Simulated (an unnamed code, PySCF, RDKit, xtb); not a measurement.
# Which structure has the formula C2H4BeF+?, part 2 of 2

Task: start from the formula C2H4BeF+ (charge +1), draw up candidate structures, narrow them down in stages, and characterise the one that lies lowest at 298.15 K.

xtb, the unnamed code and PySCF; isolated molecules. Earlier steps stand in the parts before.

## (12) Density, orbitals and dipole (PBE0/def2-TZVPD)

input.yaml

```yaml
basis:
  gaussian: {orbitals: def2-TZVPD}
crystal:
  periodic: [false, false, false]
  atoms:
    - symbol: C
      position_ang: [-3.131611, 0.867573, -1.280901]
    - symbol: C
      position_ang: [-3.327147, 1.915409, -0.426137]
    - symbol: Be
      position_ang: [-1.555905, 2.260678, -0.370991]
    - symbol: F
      position_ang: [-0.253107, 2.622057, -0.245224]
    - symbol: H
      position_ang: [-2.948007, -0.150584, -0.910086]
    - symbol: H
      position_ang: [-3.128328, 1.007462, -2.370980]
    - symbol: H
      position_ang: [-3.641015, 2.898331, -0.819911]
    - symbol: H
      position_ang: [-3.459025, 1.729521, 0.654494]
total_charge: 1
hamiltonian: {xc: pbe0}
output: {forces: true, orbitals: {seedname: orbitals}}
```

Run with:

```sh
$ dft run input.yaml --threads 1 --pin off --max-ram 2610MiB --events-out events.jsonl --progress --plain --runs-dir runs
```

Log, shortened:

```text
Warning: RAYON_NUM_THREADS=1 ignored (pool sized by the plan → 1); use --threads N
Functional definition: PBE0
  name "PBE0"
[...]
906 factors; their error is unknown
[...]
mean field -5247.01759783 eV, -192.8243401640 hartree, gradient 4.1e-5 eV, S^2 0.000000; 0 other end points of the search recorded, 0 dependent functions left out
[...]
reference -5247.01764180 eV, -192.8243417798 hartree; 14, 14 occupied and 158, 158 virtual orbitals, 906 factors
Total energy: -5247.01764180 eV, -192.8243417798 hartree
Atom 0 at    -3.131611     0.867573    -1.280901 Å, force     0.106158     0.163593     0.116660 eV/Å
Atom 1 at    -3.327147     1.915409    -0.426137 Å, force    -0.356404    -0.226953    -0.135855 eV/Å
Atom 2 at    -1.555905     2.260678    -0.370991 Å, force     0.867299     0.167401     0.025709 eV/Å
Atom 3 at    -0.253107     2.622057    -0.245224 Å, force    -0.668789    -0.192548    -0.070145 eV/Å
Atom 4 at    -2.948007    -0.150584    -0.910086 Å, force    -0.064223     0.332713    -0.103890 eV/Å
Atom 5 at    -3.128328     1.007462    -2.370980 Å, force    -0.007815    -0.029495     0.353031 eV/Å
Atom 6 at    -3.641015     2.898331    -0.819911 Å, force     0.086212    -0.263551     0.104219 eV/Å
Atom 7 at    -3.459025     1.729521     0.654494 Å, force     0.037562     0.048839    -0.289729 eV/Å
Dipole moment:    -0.947390    -0.359437    -0.168066 e Å
```

Run time: 8.7 s. Hardware: 1 thread of Arm Neoverse N1, shared host.

## (13) Frequencies after a tight-binding relaxation (GFN2-xTB)

start.xyz

```xyz
8
c613a
C     -3.131611     0.867573    -1.280901
C     -3.327147     1.915409    -0.426137
Be    -1.555905     2.260678    -0.370991
F     -0.253107     2.622057    -0.245224
H     -2.948007    -0.150584    -0.910086
H     -3.128328     1.007462    -2.370980
H     -3.641015     2.898331    -0.819911
H     -3.459025     1.729521     0.654494
```

Run with:

```sh
$ xtb start.xyz --gfn 2 --ohess tight --chrg 1
```

Log, shortened:

```text
* xtb version 6.7.1
[...]
          :  # basis functions                  20          :
[...]
          :  # electrons                        20          :
[...]
          :  Hamiltonian                  GFN2-xTB          :
[...]
          :  net charge                          1          :
          :  unpaired electrons                  0          :
[...]
   *** convergence criteria satisfied after 23 iterations ***
[...]
   *** GEOMETRY OPTIMIZATION CONVERGED AFTER 15 ITERATIONS ***
[...]
   *** convergence criteria satisfied after 3 iterations ***
[...]
         ::                     SUMMARY                     ::
         :::::::::::::::::::::::::::::::::::::::::::::::::::::
         :: total energy             -11.282089069845 Eh    ::
         :: gradient norm              0.000268740801 Eh/a0 ::
         :: HOMO-LUMO gap              3.558784350477 eV    ::
         ::.................................................::
         :: SCC energy               -11.421839392471 Eh    ::
         :: -> isotropic ES            0.070031750337 Eh    ::
         :: -> anisotropic ES         -0.010725821130 Eh    ::
         :: -> anisotropic XC          0.005975633782 Eh    ::
         :: -> dispersion             -0.001828512021 Eh    ::
         :: repulsion energy           0.139750322626 Eh    ::
         :: add. restraining           0.000000000000 Eh    ::
         :: total charge               1.000000000000 e     ::
         :::::::::::::::::::::::::::::::::::::::::::::::::::::
[...]
        10        2.0000           -0.6811032             -18.5338 (HOMO)
        11                         -0.5503199             -14.9750 (LUMO)
[...]
     #   Z          covCN         q      C6AA      α(0)
     1   6          3.578    -0.065    22.525     6.894
     2   6          3.576    -0.064    22.530     6.897
     3   4          2.162     0.663    12.285     8.092
     4   9          0.668    -0.170    10.952     3.907
     5   1          0.925     0.159     1.331     1.804
     6   1          0.925     0.159     1.331     1.804
     7   1          0.925     0.159     1.332     1.805
     8   1          0.925     0.159     1.332     1.805
[...]
          | TOTAL ENERGY              -11.282089069844 Eh   |
          | TOTAL ENTHALPY            -11.221710880838 Eh   |
          | TOTAL FREE ENERGY         -11.256650130509 Eh   |
          | GRADIENT NORM               0.000268933760 Eh/α |
[...]
```

## (14) Electronic excitations (TD-PBE0/def2-SVPD)

An in-house driver calls PySCF's response routines at TD-PBE0/def2-SVPD; it has no typed input.

Log:

```text
coarse grid: 6800 points
cycle   1  E = -192.5166886993  dE =  4.874e-01  |g| = 5.668e-01  |ddm| = 3.807e+00
cycle   2  E = -192.3554575656  dE =  1.612e-01  |g| = 1.144e+00  |ddm| = 1.806e+00
cycle   3  E = -192.5847185322  dE = -2.293e-01  |g| = 4.698e-02  |ddm| = 9.451e-01
cycle   4  E = -192.5847467126  dE = -2.818e-05  |g| = 4.421e-02  |ddm| = 1.023e-01
cycle   5  E = -192.5852488893  dE = -5.022e-04  |g| = 6.690e-03  |ddm| = 5.636e-02
cycle   6  E = -192.5852612136  dE = -1.232e-05  |g| = 7.480e-04  |ddm| = 1.583e-02
cycle   7  E = -192.5852613817  dE = -1.680e-07  |g| = 2.697e-04  |ddm| = 2.232e-03
final grid: 66536 points
cycle   8  E = -192.6072934948  dE = -5.081e-05  |g| = 4.294e-03  |ddm| = 5.981e-02
cycle   9  E = -192.6072934303  dE =  6.455e-08  |g| = 4.372e-03  |ddm| = 1.071e-02
cycle  10  E = -192.6072982712  dE = -4.841e-06  |g| = 5.846e-04  |ddm| = 5.357e-03
cycle  11  E = -192.6072983245  dE = -5.329e-08  |g| = 2.534e-04  |ddm| = 8.264e-04
cycle  12  E = -192.6072983370  dE = -1.256e-08  |g| = 1.895e-05  |ddm| = 2.591e-04
cycle  13  E = -192.6072983371  dE = -7.424e-11  |g| = 5.758e-06  |ddm| = 4.506e-05
converged SCF energy = -192.6072983371

Static polarisability (au): isotropic 31.196, principal 26.882 30.134 36.572

Singlet excitations
state   eV       nm        f      main configurations
  1   6.3862    194.1   0.00186   H-3->L 0.73, H-1->L 0.26
  2   6.7959    182.4   0.00040   H-1->L 0.73, H-3->L 0.26
  3   6.9406    178.6   0.02059   H->L 0.75, H-2->L 0.23
  4   7.6798    161.4   0.15391   H-2->L 0.54, H-5->L 0.21, H->L 0.18
  5   8.1279    152.5   0.02329   H-4->L 0.95
  6   8.3324    148.8   0.09759   H-5->L 0.76, H-2->L 0.17
  7   9.5477    129.9   0.00026   H-6->L 0.98
  8   9.9155    125.0   0.00106   H->L+2 0.84, H-2->L+2 0.14

Triplet excitations (Tamm-Dancoff, eV): 4.7404 5.7231 6.6174
```

The roots found:

```
excited state  energy (eV)  strength
            1        6.386    0.0019
            2        6.796    0.0004
            3        6.941    0.0206
            4        7.680    0.1539
            5        8.128    0.0233
            6        8.332    0.0976
            7        9.548    0.0003
            8        9.915    0.0011
```

## (15) NMR shieldings (GIAO PBE0/pcSseg-1)

An in-house driver calls PySCF's response routines at GIAO PBE0/pcSseg-1; it has no typed input.

Log:

```text
coarse grid: 6800 points
cycle   1  E = -192.6250550571  dE =  5.186e-01  |g| = 6.049e-01  |ddm| = 2.331e+00
cycle   2  E = -192.4384356617  dE =  1.866e-01  |g| = 1.251e+00  |ddm| = 9.338e-01
cycle   3  E = -192.6966514385  dE = -2.582e-01  |g| = 5.166e-02  |ddm| = 6.026e-01
cycle   4  E = -192.6966741990  dE = -2.276e-05  |g| = 4.947e-02  |ddm| = 6.338e-02
cycle   5  E = -192.6972854727  dE = -6.113e-04  |g| = 6.770e-03  |ddm| = 3.515e-02
cycle   6  E = -192.6972965892  dE = -1.112e-05  |g| = 1.220e-03  |ddm| = 5.090e-03
cycle   7  E = -192.6972969447  dE = -3.555e-07  |g| = 4.291e-04  |ddm| = 1.128e-03
final grid: 66536 points
cycle   8  E = -192.7184459956  dE = -6.210e-05  |g| = 5.248e-03  |ddm| = 1.436e-02
cycle   9  E = -192.7184450232  dE =  9.724e-07  |g| = 5.775e-03  |ddm| = 6.439e-03
cycle  10  E = -192.7184520625  dE = -7.039e-06  |g| = 9.598e-04  |ddm| = 3.412e-03
cycle  11  E = -192.7184522081  dE = -1.456e-07  |g| = 2.047e-04  |ddm| = 5.381e-04
cycle  12  E = -192.7184522166  dE = -8.529e-09  |g| = 1.926e-05  |ddm| = 1.229e-04
cycle  13  E = -192.7184522167  dE = -7.861e-11  |g| = 3.602e-06  |ddm| = 1.545e-05
converged SCF energy = -192.7184522167

GIAO shielding tensors (ppm)
atom      isotropic    diamagn.    paramagn.     s11        s22        s33       span
  0 C      -40.335     259.493    -299.828   -197.831    -93.960    170.786    368.616
  1 C       77.027     260.465    -183.438    -25.088     77.017    179.154    204.242
  2 Be     104.035     151.679     -47.644     75.518     77.185    159.402     83.884
  3 F      271.471     472.786    -201.315    146.758    189.970    477.687    330.929
  4 H       21.481      32.356     -10.875     15.321     23.289     25.834     10.513
  5 H       21.481      27.041      -5.559     15.322     23.289     25.834     10.513
  6 H       24.470      22.035       2.436     22.279     24.093     27.039      4.759
  7 H       24.470      28.966      -4.496     22.279     24.093     27.039      4.760
```

Isotropic shieldings, averaged over atoms that the bond graph makes equivalent (absolute, not shifts):

```
 atoms  shielding (ppm)
    C1            -40.3
    C2             77.0
   Be3            104.0
    F4            271.5
H5, H6            21.48
H7, H8            24.47
```

## (16) One electron fewer at the same geometry (PBE0/def2-TZVPD)

input.yaml

```yaml
crystal:
  periodic: [false, false, false]
  atoms:
    - {symbol: C, position_ang: [-3.131611, 0.867573, -1.280901]}
    - {symbol: C, position_ang: [-3.327147, 1.915409, -0.426137]}
    - {symbol: Be, position_ang: [-1.555905, 2.260678, -0.370991]}
    - {symbol: F, position_ang: [-0.253107, 2.622057, -0.245224]}
    - {symbol: H, position_ang: [-2.948007, -0.150584, -0.910086]}
    - {symbol: H, position_ang: [-3.128328, 1.007462, -2.370980]}
    - {symbol: H, position_ang: [-3.641015, 2.898331, -0.819911]}
    - {symbol: H, position_ang: [-3.459025, 1.729521, 0.654494]}
basis:
  gaussian: {orbitals: def2-TZVPD}
total_charge: 2
magnetization: {spin_polarized: true, initial_magnetization: 1}
hamiltonian: {xc: pbe0}
```

Run with:

```sh
$ dft run input.yaml --threads 1 --pin off --max-ram 2610MiB --events-out events.jsonl --progress --plain --runs-dir runs
```

Log:

```text
Warning: RAYON_NUM_THREADS=1 ignored (pool sized by the plan → 1); use --threads N
[... 2 set-up lines as earlier in the session ...]
  parameter a = 0.25
  parameter kappa = 0.804
  parameter beta = 0.06672455060314922
  exchange = (1 - a)*pbe_x(kappa = kappa, mu = beta*pi^2/3) + a*exact_x
  correlation = pbe_c(beta = beta)
906 factors; their error is unknown
mean field evaluation 1: about -5206.5662 eV, gradient 8.1e1 eV
mean field evaluation 2: about -5011.9473 eV, gradient 1.8e2 eV
mean field evaluation 4: about -5221.7759 eV, gradient 3.4e1 eV
mean field evaluation 8: about -5225.0186 eV, gradient 2.1e1 eV
mean field evaluation 16: about -5227.4586 eV, gradient 7.1e-1 eV
mean field evaluation 32: about -5227.5527 eV, gradient 1.8e-3 eV
mean field -5227.55269029 eV, -192.1090180057 hartree, gradient 5.2e-6 eV, S^2 0.760613; 4 other end points of the search recorded, 0 dependent functions left out
reference -5227.55272662 eV, -192.1090193408 hartree; 14, 13 occupied and 158, 159 virtual orbitals, 906 factors
Total energy: -5227.55272662 eV, -192.1090193408 hartree
```

Wall time 79 s (1 thread of Arm Neoverse N1, shared host); peak memory 0.46 GiB.

Difference from the parent: 19.46 eV.

## (17) One electron more at the same geometry (PBE0/def2-TZVPD)

Edit input.yaml of step 16 so:

```diff
@@ -12,5 +12,10 @@
 basis:
-  gaussian: {orbitals: def2-TZVPD}
-total_charge: 2
-magnetization: {spin_polarized: true, initial_magnetization: 1}
-hamiltonian: {xc: pbe0}
+  gaussian:
+    orbitals: def2-TZVPD
+magnetization:
+  spin_polarized: true
+  initial_magnetization: 1
+hamiltonian:
+  xc: pbe0
+scf:
+  lower_state_search: "off"
```

Run with:

```sh
$ dft run input.yaml --threads 1 --pin off --max-ram 2610MiB --events-out events.jsonl --progress --plain --runs-dir runs
```

Log, shortened:

```text
Warning: RAYON_NUM_THREADS=1 ignored (pool sized by the plan → 1); use --threads N
[... 2 set-up lines as earlier in the session ...]
[...]
906 factors; their error is unknown
[...]
mean field -5253.76998160 eV, -193.0724856904 hartree, gradient 8.6e-6 eV, S^2 0.757145; 0 other end points of the search recorded, 0 dependent functions left out
reference -5253.77003327 eV, -193.0724875895 hartree; 15, 14 occupied and 157, 158 virtual orbitals, 906 factors
Total energy: -5253.77003327 eV, -193.0724875895 hartree
Checks for a lower state left out: stability, starts, cluster_reference, orbital_swaps, neighbouring_geometries, increment
```

It took 8.7 s on 1 thread of Arm Neoverse N1, shared host.

Parent less the species with the added electron: 6.75 eV.

## (18) The triplet at the same geometry (PBE0/def2-TZVPD)

Edit input.yaml of step 17 so:

```diff
@@ -14,8 +14,7 @@
     orbitals: def2-TZVPD
+total_charge: 1
 magnetization:
   spin_polarized: true
-  initial_magnetization: 1
+  initial_magnetization: 2
 hamiltonian:
   xc: pbe0
-scf:
-  lower_state_search: "off"
```

Run with:

```sh
$ dft run input.yaml --threads 1 --pin off --max-ram 2610MiB --events-out events.jsonl --progress --plain --runs-dir runs
```

Log, shortened:

```text
Warning: RAYON_NUM_THREADS=1 ignored (pool sized by the plan → 1); use --threads N
[... 7 set-up lines as earlier in the session ...]
906 factors; their error is unknown
mean field evaluation 1: about -5226.8083 eV, gradient 6.4e1 eV
mean field evaluation 2: about -5187.2470 eV, gradient 1.2e2 eV
mean field evaluation 4: about -5240.9444 eV, gradient 6.4e0 eV
mean field evaluation 8: about -5241.1497 eV, gradient 2.6e-1 eV
mean field evaluation 16: about -5241.4503 eV, gradient 2.5e0 eV
mean field evaluation 32: about -5241.5645 eV, gradient 6.2e0 eV
mean field -5242.30156123 eV, -192.6510290157 hartree, gradient 8.4e-6 eV, S^2 2.007911; 2 other end points of the search recorded, 0 dependent functions left out
reference -5242.30160626 eV, -192.6510306704 hartree; 15, 13 occupied and 157, 159 virtual orbitals, 906 factors
Total energy: -5242.30160626 eV, -192.6510306704 hartree
```

It took 23 s on 1 thread of Arm Neoverse N1, shared host.

It lies 4.72 eV above the singlet.

## (19) Stability of the closed-shell solution (PBE0/def2-SVP)

Edit start.xyz of step 13 so:

```diff
@@ -1,3 +1,3 @@
 8
-c613a
+
 C     -3.131611     0.867573    -1.280901
```

calc.py

```python
# [CH2+][CH2][Be][F]
from pyscf import gto, dft

molecule = gto.M(
    atom='start.xyz',
    charge=1,
    spin=0,
    verbose=3,
    max_memory=1860,
    basis='def2-svp',
)

mf = dft.RKS(molecule, xc='pbe0')
mf = mf.density_fit(auxbasis='def2-universal-jkfit')
mf.max_cycle = 100
mf.grids.level = 3
mf.kernel()
if not mf.converged:
    mf = mf.newton().run(mf.mo_coeff, mf.mo_occ)

e_final = mf.e_tot
print('Final energy', e_final)
mo_i, mo_e, stable_i, stable_e = mf.stability(internal=True, external=True, return_status=True)
print('stable: internal', stable_i, 'external', stable_e)
```

Run with:

```sh
$ OMP_NUM_THREADS=1 python calc.py
```

Log:

```text
converged SCF energy = -192.591238200173
Final energy -192.5912382001727
<class 'pyscf.df.df_jk.DFRKS'> wavefunction is stable in the internal stability analysis
<class 'pyscf.df.df_jk.DFRKS'> wavefunction is stable in the real -> complex stability analysis
<class 'pyscf.df.df_jk.DFRKS'> wavefunction is stable in the RHF/RKS -> UHF/UKS stability analysis
stable: internal True external True
```

## (20) What came out

This closing draws on all 2 parts.

| quantity | value |
| --- | --- |
| lowest structure found | [CH2+][CH2][Be][F], singlet, Cs |
| next finalist | [BeH][CH2][CH+]F, singlet, 62.0 kcal/mol higher in G |
| share at equilibrium, among the finalists | 100.0 % |
| funnel | 19 starts, 11 minima at GFN2-xTB, 7 screening runs, 3 relaxed, 2 ranked |
| harmonic wavenumbers, lowest and highest (B3LYP-D3(BJ)/def2-SVP) | 114 and 3227 cm⁻¹ |
| rotational constants, same geometry | 0.842, 0.1294, 0.1178 cm⁻¹ |
| HOMO energy (PBE0/def2-TZVPD) | -16.99 eV |
| LUMO energy (PBE0/def2-TZVPD) | -9.02 eV |
| HOMO–LUMO gap (PBE0/def2-TZVPD) | 7.97 eV |
| lowest excitation (TD-PBE0/def2-SVPD) | 6.39 eV (f = 0.002) |
| strongest of the states computed, same level | 7.68 eV (f = 0.154) |
| lowest triplet excitation, same level, Tamm-Dancoff | 4.74 eV |
| vertical ionisation energy | 19.46 eV |
| vertical recombination energy (electron added) | 6.75 eV |
| vertical triplet less singlet | +4.72 eV |

The lowest structure found is `[CH2+][CH2][Be][F]`. Among the finalists first place is clear (62.0 kcal/mol); structures outside the list aren't covered. B3LYP-D3(BJ)/def2-SVP, HF/def2-TZVP and MP2/def2-TZVP already put its bonding pattern lowest among the structures in one piece. The search is not exhaustive (a finite list of starts, one conformer a finalist), so a lower isomer can't be ruled out. Patterns outside the rules of the enumeration were met only by chance.
